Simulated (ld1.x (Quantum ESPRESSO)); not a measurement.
**A TM potential for arsenic, from input to tests**

Do these settings give a usable potential? It is generated, then checked for transferability, scattering, ghosts and hardness.

The numbers are computed with ld1.x (Quantum ESPRESSO) 7.5 (PBE, scalar-relativistic, spin-unpolarised reference atom).

## Step 1: Settings

Typed settings, in words:

```json
{
 "element": "arsenic (As, Z = 33)",
 "type": "norm-conserving Troullier–Martins (Kleinman–Bylander form)",
 "frozen core": "[Ar]",
 "valence charge": "15",
 "reference configuration": "3d10 4s2 4p3",
 "partial waves": "4p (bound): rc 1.65 bohr; 3d (bound): rc 1.05 bohr; 4s (bound): rc 1.20 bohr",
 "local potential": "the s channel",
 "core correction": "not asked for"
}
```

The outer shells as boxes (Hund's rule for the drawing; the calculation is spin-unpolarised):

```
[Ar] core
3d [↑↓][↑↓][↑↓][↑↓][↑↓]
4s [↑↓]
4p [↑ ][↑ ][↑ ]
```

## Step 2: Generating the potential

As.in reads:

```
 &input
   title='As', zed=33., rel=1, dft='PBE', iswitch=3,
   config='[Ar] 3d10 4s2 4p3',
   nld=3, rlderiv=1.80, eminld=-5.0, emaxld=5.0, deld=0.02
 /
 &inputp
   pseudotype=2, tm=.true., lloc=0,
   nlcc=.false.,
   file_pseudopw='As.UPF', file_wfcaegen='ae.wfc', file_wfcncgen='nc.wfc', file_beta='beta', file_chi='chi'
 /
3
4P  2  1   3.00   0.00  1.65  1.65  0.0
3D  3  2  10.00   0.00  1.05  1.05  0.0
4S  1  0   2.00   0.00  1.20  1.20  0.0
 &test
   configts(1)='3d10 4s2 4p3'
 /
```

Command:

```
$ ld1.x < As.in > As.out
```

What the program wrote to As.out (without the banner and most projector matrices):

```text
     Program LD1 v.7.5
     --------------------------- All-electron run ----------------------------

     As
     scalar relativistic calculation

     atomic number is 33.00
     dft =PBE   lsd =0 sic =0 latt =0  beta=0.20 tr2=1.0E-14
     Exchange-correlation= PBE
                           (   1   4   3   4   0   0   0)
     mesh =1209 r(mesh) =  99.83237 a.u. xmin = -7.00 dx = 0.01250
     1 Ry =  13.60569312 eV, c = 137.03599908

     n l     nl                  e(Ry)          e(Ha)          e(eV)
     1 0     1S 1( 2.00)      -861.3695      -430.6848    -11719.5295
     2 0     2S 1( 2.00)      -109.2749       -54.6374     -1486.7602
     2 1     2P 1( 6.00)       -95.8167       -47.9084     -1303.6530
     3 0     3S 1( 2.00)       -13.9872        -6.9936      -190.3057
     3 1     3P 1( 6.00)        -9.8251        -4.9126      -133.6776
     3 2     3D 1(10.00)        -2.9874        -1.4937       -40.6457
     4 0     4S 1( 2.00)        -1.0653        -0.5326       -14.4939
     4 1     4P 1( 3.00)        -0.3818        -0.1909        -5.1949

     final scf error:  5.2E-15 reached in  40 iterations

     Etot =   -4521.616832 Ry,   -2260.808416 Ha,  -61519.731037 eV

     Ekin =    4608.673546 Ry,    2304.336773 Ha,   62704.197967 eV
     Encl =  -10898.739009 Ry,   -5449.369505 Ha, -148284.898385 eV
     Eh   =    1935.664236 Ry,     967.832118 Ha,   26336.053587 eV
     Exc  =    -167.215605 Ry,     -83.607802 Ha,   -2275.084206 eV

     normalization and overlap integrals

     s(1S/1S) =  1.000000  <r> =   0.0455  <r2> =    0.0028  r(max) =   0.0296
     s(2S/2S) =  1.000000  <r> =   0.2028  <r2> =    0.0485  r(max) =   0.1701
     s(2P/2P) =  1.000000  <r> =   0.1772  <r2> =    0.0385  r(max) =   0.1358
     s(3S/3S) =  1.000000  <r> =   0.5983  <r2> =    0.4125  r(max) =   0.5239
     s(3P/3P) =  1.000000  <r> =   0.6172  <r2> =    0.4477  r(max) =   0.5239
     s(3D/3D) =  1.000000  <r> =   0.6783  <r2> =    0.5823  r(max) =   0.4740
     s(4S/4S) =  1.000000  <r> =   1.9394  <r2> =    4.3371  r(max) =   1.6136
     s(4P/4P) =  1.000000  <r> =   2.5548  <r2> =    7.7624  r(max) =   1.9957

     ------------------------ End of All-electron run ------------------------

     --------------------- Generating NC pseudopotential ---------------------

      Generating local pot.: lloc=0, matching radius rcloc =   1.2000

      Wfc   4P  rcut= 1.654  Using Troullier-Martins method

      Wfc   3D  rcut= 1.055  Using Troullier-Martins method

     ------------------- End of pseudopotential generation -------------------

     [... the all-electron block is printed once more ...]


     Computing logarithmic derivative in   1.79456
     Computing logarithmic derivative in   1.79456
     Computing the partial wave expansion
       no projector for channel:   0
     R is outside the sphere for l=    1 j= 0.00
     R is outside the sphere for l=    2 j= 0.00

     ---------------------- Testing the pseudopotential ----------------------

     As
     scalar relativistic calculation

     atomic number is 33.00   valence charge is 15.00
     dft =PBE   lsd =0 sic =0 latt =0  beta=0.20 tr2=1.0E-14
     mesh =1209 r(mesh) =  99.83237 xmin = -7.00 dx = 0.01250

     n l     nl             e AE (Ry)        e PS (Ry)    De AE-PS (Ry)
     3 2     3D   1(10.00)       -2.98741       -2.98743        0.00003
     1 0     4S   1( 2.00)       -1.06528       -1.06527       -0.00001
     2 1     4P   1( 3.00)       -0.38182       -0.38181       -0.00000

     eps = 2.1E-15  iter = 23

     Etot =   -4521.616832 Ry,   -2260.808416 Ha,  -61519.731037 eV
     Etotps =  -217.183606 Ry,    -108.591803 Ha,   -2954.933497 eV

     Ekin =     272.242308 Ry,     136.121154 Ha,    3704.045297 eV
     Encl =    -359.308514 Ry,    -179.654257 Ha,   -4888.641373 eV
     Ehrt =     191.581296 Ry,      95.790648 Ha,    2606.596328 eV
     Ecxc =     -25.328230 Ry,     -12.664115 Ha,    -344.608128 eV
     Epseu=    -296.370467 Ry,    -148.185233 Ha,   -4032.325621 eV

     ---------------------- End of pseudopotential test ----------------------
```

Wall time 2.2 s (1 thread of Neoverse-N1, shared host). This counts the later configuration tests of the new file too.

Partial waves on a coarse radial grid (AE all-electron, PS pseudo):

| r (bohr) | 4p AE | 4p PS | 4s AE | 4s PS |
| --- | --- | --- | --- | --- |
| 0.082 | 0.1590 | 0.0024 | 0.1157 | 0.0605 |
| 0.165 | 0.1061 | 0.0096 | 0.2072 | 0.1163 |
| 0.248 | -0.0686 | 0.0216 | -0.0248 | 0.1619 |
| 0.330 | -0.2096 | 0.0381 | -0.2545 | 0.1943 |
| 0.413 | -0.2754 | 0.0595 | -0.3672 | 0.2143 |
| 0.495 | -0.2710 | 0.0850 | -0.3597 | 0.2253 |
| 0.578 | -0.2176 | 0.1152 | -0.2690 | 0.2335 |
| 0.660 | -0.1366 | 0.1492 | -0.1345 | 0.2457 |
| 0.742 | -0.0424 | 0.1869 | 0.0171 | 0.2684 |
| 0.825 | 0.0564 | 0.2287 | 0.1694 | 0.3083 |
| 0.908 | 0.1522 | 0.2736 | 0.3100 | 0.3689 |
| 0.990 | 0.2402 | 0.3202 | 0.4317 | 0.4480 |
| 1.072 | 0.3197 | 0.3683 | 0.5342 | 0.5361 |
| 1.155 | 0.3909 | 0.4171 | 0.6185 | 0.6185 |
| 1.238 | 0.4524 | 0.4647 | 0.6841 | 0.6841 |
| 1.320 | 0.5042 | 0.5089 | 0.7324 | 0.7324 |
| 1.402 | 0.5475 | 0.5489 | 0.7661 | 0.7661 |
| 1.485 | 0.5834 | 0.5837 | 0.7873 | 0.7873 |
| 1.568 | 0.6121 | 0.6121 | 0.7975 | 0.7975 |
| 1.650 | 0.6338 | 0.6338 | 0.7984 | 0.7984 |
| 1.733 | 0.6499 | 0.6499 | 0.7915 | 0.7915 |
| 1.815 | 0.6606 | 0.6606 | 0.7784 | 0.7784 |
| 1.898 | 0.6668 | 0.6668 | 0.7601 | 0.7601 |
| 1.980 | 0.6688 | 0.6688 | 0.7380 | 0.7380 |
| 2.062 | 0.6674 | 0.6674 | 0.7130 | 0.7130 |
| 2.145 | 0.6629 | 0.6629 | 0.6854 | 0.6854 |

## Step 3: Transferability test

As.test.in reads:

```
 &input
   title='As', zed=33., rel=1, dft='PBE', iswitch=2,
   config='[Ar] 3d10 4s2 4p3'
 /
 &test
   file_pseudo='As.UPF', nconf=8,
   configts(1)='3d10 4s2 4p3',
   configts(2)='3d10 4s2 4p2',
   configts(3)='3d10 4s2 4p1',
   configts(4)='3d10 4s2 4p0',
   configts(5)='3d9 4s2 4p3',
   configts(6)='3d10 4s2 4p2.5',
   configts(7)='3d10 4s1 4p3',
   configts(8)='3d10 4s1 4p4'
 /
```

Command:

```
$ ld1.x < As.test.in > As.test.out
```

As.test.out, the pseudopotential blocks, each with the warnings that came before it:

```text
     ---------------------- Testing the pseudopotential ----------------------

     As
     scalar relativistic calculation

     atomic number is 33.00   valence charge is 15.00
     dft =PBE   lsd =0 sic =0 latt =0  beta=0.20 tr2=1.0E-14
     mesh =1209 r(mesh) =  99.83237 xmin = -7.00 dx = 0.01250

     n l     nl             e AE (Ry)        e PS (Ry)    De AE-PS (Ry)
     3 2     3D   1(10.00)       -2.98741       -2.98743        0.00003
     1 0     4S   1( 2.00)       -1.06528       -1.06527       -0.00001
     2 1     4P   1( 3.00)       -0.38182       -0.38181       -0.00000

     eps = 5.2E-15  iter = 28

     Etot =   -4521.616832 Ry,   -2260.808416 Ha,  -61519.731037 eV
     Etotps =  -217.183606 Ry,    -108.591803 Ha,   -2954.933495 eV

     Ekin =     272.242308 Ry,     136.121154 Ha,    3704.045298 eV
     Encl =    -359.308514 Ry,    -179.654257 Ha,   -4888.641372 eV
     Ehrt =     191.581296 Ry,      95.790648 Ha,    2606.596328 eV
     Ecxc =     -25.328230 Ry,     -12.664115 Ha,    -344.608128 eV
     Epseu=    -296.370467 Ry,    -148.185233 Ha,   -4032.325620 eV

     ---------------------- End of pseudopotential test ----------------------

     ---------------------- Testing the pseudopotential ----------------------

     As
     [...]
     n l     nl             e AE (Ry)        e PS (Ry)    De AE-PS (Ry)
     3 2     3D   1(10.00)       -3.70427       -3.69950       -0.00476
     1 0     4S   1( 2.00)       -1.71657       -1.71677        0.00020
     2 1     4P   1( 2.00)       -0.98044       -0.98066        0.00022

     eps = 7.4E-15  iter = 25

     Etot =   -4520.944389 Ry,   -2260.472195 Ha,  -61510.581986 eV
     Etotps =  -216.510944 Ry,    -108.255472 Ha,   -2945.781463 eV
     dEtot_ae =       0.672443 Ry
     dEtot_ps =       0.672662 Ry,   Delta E=      -0.000219 Ry

     [...]
     ---------------------- End of pseudopotential test ----------------------

     ---------------------- Testing the pseudopotential ----------------------

     As
     [...]
     n l     nl             e AE (Ry)        e PS (Ry)    De AE-PS (Ry)
     3 2     3D   1(10.00)       -4.55237       -4.53681       -0.01557  !
     1 0     4S   1( 2.00)       -2.45831       -2.45779       -0.00051
     2 1     4P   1( 1.00)       -1.66610       -1.66559       -0.00051

     eps = 6.0E-15  iter = 25

     Etot =   -4519.627442 Ry,   -2259.813721 Ha,  -61492.664003 eV
     Etotps =  -215.193782 Ry,    -107.596891 Ha,   -2927.860564 eV
     dEtot_ae =       1.989390 Ry
     dEtot_ps =       1.989824 Ry,   Delta E=      -0.000433 Ry

     [...]
     ---------------------- End of pseudopotential test ----------------------

     ---------------------- Testing the pseudopotential ----------------------

     As
     [...]
     n l     nl             e AE (Ry)        e PS (Ry)    De AE-PS (Ry)
     3 2     3D   1(10.00)       -5.50623       -5.46955       -0.03667  !
     1 0     4S   1( 2.00)       -3.26556       -3.26075       -0.00481
     2 1     4P   1( 0.00)       -2.41608       -2.41084       -0.00524  !

     eps = 6.2E-15  iter = 27

     Etot =   -4517.591313 Ry,   -2258.795657 Ha,  -61464.961066 eV
     Etotps =  -213.159690 Ry,    -106.579845 Ha,   -2900.185330 eV
     dEtot_ae =       4.025519 Ry
     dEtot_ps =       4.023916 Ry,   Delta E=       0.001603 Ry

     [...]
     ---------------------- End of pseudopotential test ----------------------

     Warning: n=3, l=2 expected 0 nodes, found 1
     ---------------------- Testing the pseudopotential ----------------------

     As
     [...]
     n l     nl             e AE (Ry)        e PS (Ry)    De AE-PS (Ry)
     3 2     3D   1( 9.00)       -4.53032       -4.63325        0.10293  !
     1 0     4S   1( 2.00)       -1.92242       -1.93803        0.01561  !
     2 1     4P   1( 3.00)       -1.11857       -1.10951       -0.00905  !

     eps = 3.3E-15  iter = 21

     Etot =   -4517.880920 Ry,   -2258.940460 Ha,  -61468.901362 eV
     Etotps =  -213.393097 Ry,    -106.696549 Ha,   -2903.360994 eV
     dEtot_ae =       3.735912 Ry
     dEtot_ps =       3.790509 Ry,   Delta E=      -0.054597 Ry

     [...]
     ---------------------- End of pseudopotential test ----------------------

     ---------------------- Testing the pseudopotential ----------------------

     As
     [...]
     n l     nl             e AE (Ry)        e PS (Ry)    De AE-PS (Ry)
     3 2     3D   1(10.00)       -3.32709       -3.32529       -0.00180
     1 0     4S   1( 2.00)       -1.37738       -1.37750        0.00012
     2 1     4P   1( 2.50)       -0.66826       -0.66839        0.00013

     eps = 3.6E-15  iter = 25

     Etot =   -4521.355539 Ry,   -2260.677769 Ha,  -61516.175960 eV
     Etotps =  -216.922241 Ry,    -108.461121 Ha,   -2951.377449 eV
     dEtot_ae =       0.261293 Ry
     dEtot_ps =       0.261365 Ry,   Delta E=      -0.000071 Ry

     [...]
     ---------------------- End of pseudopotential test ----------------------

     ---------------------- Testing the pseudopotential ----------------------

     As
     [...]
     n l     nl             e AE (Ry)        e PS (Ry)    De AE-PS (Ry)
     3 2     3D   1(10.00)       -3.82638       -3.83614        0.00976  !
     1 0     4S   1( 1.00)       -1.78309       -1.78421        0.00111
     2 1     4P   1( 3.00)       -1.03360       -1.03402        0.00041

     eps = 2.0E-15  iter = 23

     Etot =   -4520.201533 Ry,   -2260.100767 Ha,  -61500.474919 eV
     Etotps =  -215.767747 Ry,    -107.883873 Ha,   -2935.669751 eV
     dEtot_ae =       1.415299 Ry
     dEtot_ps =       1.415859 Ry,   Delta E=      -0.000561 Ry

     [...]
     ---------------------- End of pseudopotential test ----------------------

     ---------------------- Testing the pseudopotential ----------------------

     As
     [...]
     n l     nl             e AE (Ry)        e PS (Ry)    De AE-PS (Ry)
     3 2     3D   1(10.00)       -3.10880       -3.12094        0.01214  !
     1 0     4S   1( 1.00)       -1.12970       -1.13020        0.00050
     2 1     4P   1( 4.00)       -0.42908       -0.42921        0.00012

     eps = 3.7E-15  iter = 23

     Etot =   -4520.924689 Ry,   -2260.462344 Ha,  -61510.313946 eV
     Etotps =  -216.491264 Ry,    -108.245632 Ha,   -2945.513697 eV
     dEtot_ae =       0.692143 Ry
     dEtot_ps =       0.692342 Ry,   Delta E=      -0.000199 Ry

     [...]
     ---------------------- End of pseudopotential test ----------------------
```

The tests as a table, with energies relative to 3d10 4s2 4p3. A star marks tests that logged a warning.

```csv
valence configuration,charge,ΔE all-electron (eV),error AE − PS (meV)
3d10 4s2 4p2,+1,9.149,-3.0
3d10 4s2 4p1,+2,27.067,-5.9
3d10 4s2 4p0,+3,54.770,+22
3d9 4s2 4p3 *,+1,50.830,-743
3d10 4s2 4p2.5,+0.5,3.555,-1.0
3d10 4s1 4p3,+1,19.256,-7.6
3d10 4s1 4p4,0,9.417,-2.7
```

## Step 4: Logarithmic derivatives

Taken from the files of the generation run. The phase is arctan(r·u′/u) with u = r·R, unwrapped, with energies in Ry. A pole is an energy at which the radial function vanishes at the test radius. The pseudo phase is shifted by a multiple of π to meet the all-electron one at the reference energy. Levels narrower than the energy grid can be missing from the poles. The last column is the largest difference on the grid between −1 and +1 Ry.

| channel | radius (bohr) | reference (Ry) | poles AE | poles PS | window around the reference with phases within 0.05 rad (Ry) | largest difference near zero (rad) |
| --- | --- | --- | --- | --- | --- | --- |
| s | 1.79 | -1.07 | 2.99 | 2.25 | below 2.3 | 0.021 |
| p | 1.79 | -0.38 | 4.77 | none | the whole range | 0.022 |
| d | 1.79 | -2.99 | -2.85 | -2.84 | below 0.0 | 0.124 |

Phases (rad) along the scan:

| E (Ry) | d AE | d PS | p AE | p PS |
| --- | --- | --- | --- | --- |
| -5.00 | 1.307 | 1.310 | 1.285 | 1.292 |
| -4.48 | 1.282 | 1.287 | 1.264 | 1.271 |
| -3.96 | 1.240 | 1.246 | 1.238 | 1.245 |
| -3.44 | 1.106 | 1.116 | 1.205 | 1.212 |
| -2.92 | -1.459 | -1.458 | 1.161 | 1.169 |
| -2.40 | -1.767 | -1.759 | 1.102 | 1.109 |
| -1.88 | -1.833 | -1.822 | 1.017 | 1.024 |
| -1.36 | -1.880 | -1.863 | 0.885 | 0.890 |
| -0.84 | -1.926 | -1.901 | 0.661 | 0.663 |
| -0.32 | -1.981 | -1.943 | 0.266 | 0.267 |
| 0.20 | -2.052 | -1.994 | -0.305 | -0.297 |
| 0.72 | -2.155 | -2.059 | -0.793 | -0.774 |
| 1.24 | -2.314 | -2.148 | -1.081 | -1.057 |
| 1.76 | -2.583 | -2.277 | -1.247 | -1.220 |
| 2.28 | -3.032 | -2.474 | -1.351 | -1.321 |
| 2.80 | -3.587 | -2.779 | -1.422 | -1.390 |
| 3.32 | -4.003 | -3.206 | -1.474 | -1.440 |
| 3.84 | -4.247 | -3.644 | -1.515 | -1.477 |
| 4.36 | -4.393 | -3.967 | -1.548 | -1.507 |
| 4.88 | -4.487 | -4.176 | -1.577 | -1.531 |

## Step 5: Cutoff and ghost test in a Bessel basis

A separate test, outside the generator: the pseudo-atom's Hamiltonian at the reference potential is diagonalised in spherical Bessel functions j_l(qr) that vanish at 20 bohr, with q² up to the cutoff.

All-electron valence levels (Ry): 4p -0.3818, 3d -2.9874, 4s -1.0653. The lowest levels of each channel (Ry) by cutoff; the last column sums, over occupied levels, occupation times the distance from the level at 400 Ry. A positive value at high cutoff is not a bound level.

| cutoff (Ry) | p #1 | p #2 | d #1 | s #1 | f #1 | Σ f·Δε (mRy) |
| --- | --- | --- | --- | --- | --- | --- |
| 8 | -0.3851 | 0.0251 | 0.0597 | -0.9175 | 0.1127 | 30774.6 |
| 15 | -0.3960 | 0.0132 | 0.0596 | -0.9678 | 0.1127 | 30705.4 |
| 25 | -4.5128 | -0.3814 | 0.0596 | -0.9790 | 0.1127 | 30641.8 |
| 40 | -5.3219 | -0.3816 | 0.0595 | -1.0418 | 0.1127 | 30514.9 |
| 55 | -10.1619 | -0.3818 | 0.0590 | -1.0599 | 0.1127 | 30473.8 |
| 90 | -16.0210 | -0.3818 | -0.7711 | -1.0630 | 0.1127 | 22166.2 |
| 120 | -17.4295 | -0.3818 | -2.2293 | -1.0642 | 0.1127 | 7581.6 |
| 180 | -17.9809 | -0.3818 | -2.9540 | -1.0649 | 0.1127 | 333.2 |
| 260 | -18.2203 | -0.3818 | -2.9867 | -1.0652 | 0.1127 | 5.5 |
| 400 | -18.2998 | -0.3818 | -2.9872 | -1.0653 | 0.1127 | 0.0 |

The sum stays within 10 mRy from 260 Ry and within 1 mRy only somewhere over 300 Ry. The sum leaves out empty levels, which can need more. Ghost test: ghost state, bound below the all-electron valence or empty levels of the same l: p at -249.0 eV.

## Step 6: Results

```
                                                quantity                                                   value
               cutoffs for 10 and 1 mRy, occupied levels                                  260 Ry and over 300 Ry
                                            bound ghosts                                         p at -248.98 eV
                            largest test error (AE − PS)  -743 meV, for 3d9 4s2 4p3 (this test logged a warning)
largest phase difference near zero energy, channels read                                               0.124 rad
```

**Reading.** A bound ghost (p) makes it unfit for use: electrons can fall into a state that the atom doesn't have. By total energies transferability is poor: the largest error is 743 meV on 50.8 eV, for 3d9 4s2 4p3. That test lies far up in energy; among those under 40 eV, nearer to bonding, the largest error is 7.6 meV. By its cutoff, 260 Ry for the looser tolerance, it is very hard. The tighter tolerance needs over 300 Ry, and converged work needs a cutoff nearer that. The slowest occupied level is 3d: taken alone it needs 260 Ry to come within 1 mRy, against 140 Ry for 4s. Of the channels read, d scatters worst near zero energy, by up to 0.12 rad. All of this concerns the isolated atom, not yet a solid.
